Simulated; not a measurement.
**Y2F: a trial structure relaxed**

Where does Y2F go from the start given, ThAs2 type (P4/nmm, No. 129)?

Method: DFT PBE, scalar-relativistic, plane waves, PAW.

4 further runs of the same task are left out: 1 that didn't finish, 3 set aside as unsound or not needed.

## 1. The structure to begin with

Symmetry: P4/nmm, No. 129, tetragonal system. Conventional cell: a = 3.922 Å, b = 3.922 Å, c = 8.231 Å, α = 90.00°, β = 90.00°, γ = 90.00°. Around Y (site symmetry -4m2) lie 4 Y at 2.77 Å and 4 F at 3.03 Å. Y (site symmetry 4mm) is surrounded by 5 F at 2.85 to 2.96 Å. F (site symmetry 4mm) is surrounded by 9 Y at 2.85 to 3.03 Å.

Coordinates:

```
CELL_PARAMETERS angstrom
3.92230 0.00000 0.00000
0.00000 3.92230 0.00000
0.00000 0.00000 8.23146
ATOMIC_POSITIONS crystal
Y 0.00000 0.00000 0.00000
Y 0.50000 0.50000 0.00000
Y 0.50000 0.00000 0.64000
Y 0.00000 0.50000 0.36000
F 0.50000 0.00000 0.28000
F 0.00000 0.50000 0.72000
```

This is candidate A: ThAs2 type (P4/nmm, No. 129).

## 2. Probe: one point at the start (candidate A)

input.yaml

```yaml
crystal:
  lattice:
    - [3.9223010451, 0.0, 0.0]
    - [0.0, 3.9223010451, 0.0]
    - [0.0, 0.0, 8.2314565496]
  atoms:
    - { symbol: "Y", position: [0.0, 0.0, 0.0] }
    - { symbol: "Y", position: [0.5, 0.5, 0.0] }
    - { symbol: "Y", position: [0.5, 0.0, 0.64] }
    - { symbol: "Y", position: [0.0, 0.5, 0.36] }
    - { symbol: F, position: [0.5, 0.0, 0.28] }
    - { symbol: F, position: [0.0, 0.5, 0.72] }
basis:
  ecutwfc: 420
kpoints:
  mp_grid: { grid: [6, 6, 2] }
hamiltonian:
  xc: pbe
scf:
  occupations: { method: gaussian, width: 0.1 }
  lower_state_search: "off"
output:
  forces: true
  stress: true
  eigenvalues: true
```

Run with:

```bash
$ dft run input.yaml --threads 1 --pin off --max-ram 2560MiB --backend cpu --events-out ev --progress --plain --runs-dir out
```

Output, shortened:

```text
Warning: RAYON_NUM_THREADS=1 ignored (pool sized by the plan → 1); use --threads N
[...]
Pseudopotentials: kind: paw
Pseudopotential: Y, paw, valence charge 11, recommended cutoff 420 eV (normal), Y.paw
Pseudopotential: F, paw, valence charge 7, recommended cutoff 420 eV (normal), F.paw
Functional definition: PBE
[...]
Crystal: 6 atoms, lattice volume = 126.636 Å³
Basis set: ecut = 420 eV, 2483 PW (Γ), exchange–correlation on 54×54×120 points (8 copies of the dense FFT grid, shifted against one another)
Bands: 35, of which v1, the nominal top of the filled ones, is band 29 counted from 1 (28 counted from 0)
Symmetry: 16 space group operations
Space group: P4/nmm (ITA 129), of the structure as read, at distance tolerance 5.0e-5 Å
[...]
SCF converged after 8 iterations
Free energy (F): -17010.150681 eV
[...]
E sigma→0 (E₀):  -17010.139278 eV
Entropy (-TS):   -0.022805 eV (-3.801 meV/atom)
Fermi energy:    11.362770 eV
[...]
--- Forces (eV/Å), atoms counted from 1 ---
  atom   1  Y      0.00000000     0.00000000    -0.00000000
  atom   2  Y      0.00000000     0.00000000     0.00000000
  atom   3  Y     -0.00000000     0.00000000    -0.72608794
  atom   4  Y      0.00000000     0.00000000     0.72608794
  atom   5  F     -0.00000000     0.00000000    -0.27191293
  atom   6  F      0.00000000     0.00000000     0.27191293
[...]
--- Stress (GPa, compression-positive) ---
        7.239988       0.000000      -0.000000
        0.000000       7.239988      -0.000000
       -0.000000      -0.000000       2.166772
  P = ⅓ Tr σ = 5.5489 GPa (55.489 kbar)
--- Band table (eV; the first three rows and the last of 20) ---
[...]
```

Run time: 4.5 s. Hardware: 1 thread of Arm Neoverse V2, shared host; peak memory 0.36 GiB.

The probe gives pressure 5.5 GPa, largest force 0.73 eV/Å, gap on this mesh none (metal). With stress or forces this large, a rough relaxation on a coarse mesh goes ahead of the careful one.

(Continued in part 2 of 4.)
